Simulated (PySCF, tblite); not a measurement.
**C8H12: geometry, infrared bands and NMR shifts**

What infrared bands and NMR shifts should C8H12 (`C=C[C@H](C)CC#CC`) show?

Computed with tblite 0.8.0 and PySCF 2.14.0, with density-fitted response routines of our own, on a single molecule in the gas phase. Atoms count from 0, in the outputs and in this text.

## 1. The starting structure

20 atoms, charge 0, multiplicity 1; geometry from: force field or distance geometry start.

Bonds of the start (Å): C0–C1 1.32, C1–C2 1.53, C2–C3 1.52, C2–C4 1.54, C4–C5 1.47, C5–C6 1.21, C6–C7 1.47, C0–H8 1.09, C0–H9 1.08, C1–H10 1.10, C2–H11 1.10, C3–H12 1.09, C3–H13 1.10, C3–H14 1.11, C4–H15 1.10, C4–H16 1.10, C7–H17 1.09, C7–H18 1.09, C7–H19 1.09.

## 2. Geometry optimisation with GFN2-xTB

The job: settings as JSON, then the geometry in Å.

```
{"job": {"kind": "relax", "xc": "GFN2-xTB", "basis": "xTB"}, "charge": 0, "multiplicity": 1}
C     -3.121800     1.063200    -0.939000
C     -2.401100     0.391800    -0.056700
C     -0.960400    -0.061100    -0.284400
C     -0.901800    -1.579500    -0.228200
C     -0.031800     0.603200     0.745600
C      1.385500     0.394800     0.409100
C      2.551000     0.230200     0.144600
C      3.968800     0.026200    -0.169000
H     -4.146200     1.354500    -0.709000
H     -2.740000     1.343400    -1.906100
H     -2.844400     0.130000     0.911700
H     -0.664700     0.242700    -1.296000
H     -1.601800    -2.040500    -0.924200
H      0.106500    -1.951100    -0.467500
H     -1.161400    -1.947700     0.781700
H     -0.238400     0.222200     1.757800
H     -0.220800     1.688700     0.773700
H      4.517700    -0.311800     0.710100
H      4.417100     0.950800    -0.531000
H      4.082800    -0.739400    -0.943200
```

On the command line:

```console
OMP_NUM_THREADS=1 python probes_run.py task.json out
```

The driver reads the jobs from task.json and runs them one after another.

**Question.** This job is followed by: GFN2-xTB harmonic vibrations, gas phase; GIAO PBE0/pcSseg-1 NMR shielding, non-relativistic, gas phase. Predict these results of the whole session: strongest single infrared mode (GFN2-xTB); zero-point energy (GFN2-xTB); 13C shifts against TMS (PBE0/pcSseg-1); 1H shifts against TMS (PBE0/pcSseg-1, means over atoms taken as alike).

As calculated:

| quantity | value |
| --- | --- |
| strongest single infrared mode (GFN2-xTB) | 3121 cm⁻¹, 65 km/mol |
| zero-point energy (GFN2-xTB) | 107.4 kcal/mol |
| 13C shifts against TMS (PBE0/pcSseg-1) | 154.2, 119.6, 85.0, 83.7, 46.7, 29.7, 22.2, 4.8 ppm |
| 1H shifts against TMS (PBE0/pcSseg-1, means over atoms taken as alike) | 5.88, 5.40, 5.18, 2.36, 2.16, 1.99, 1.94, 1.20 ppm |

In words: Relaxing lowered the energy by 0.071 eV in 56 steps; the close pair that moved most is C1–C2, from 1.527 to 1.498 Å. The lowest mode is slightly imaginary (10i cm⁻¹), a soft motion within the noise of the Hessian, so the minimum is not strictly shown. The strongest single mode, at 3121 cm⁻¹, moves mainly H8. Unscaled tight-binding wavenumbers are off by several per cent, some by more. Its intensities can rank the bands wrongly. The most deshielded carbon is C1 (alkene CH), at 154.2 ppm: the olefinic region. The most deshielded hydrogen is H10 (hydrogen on an alkene CH), at 5.88 ppm: a vinylic proton, deshielded by the sp2 carbon and the C=C anisotropy. At PBE0/pcSseg-1: Shielding is most anisotropic at C5 (span 264 ppm, paramagnetic term -157 ppm).

Wall time with 20 atoms in the input: PBE0/pcSseg-1 NMR shielding in PySCF, 55 s, on one thread of Arm Neoverse N1. The hosts were shared with other jobs, which can slow a run.
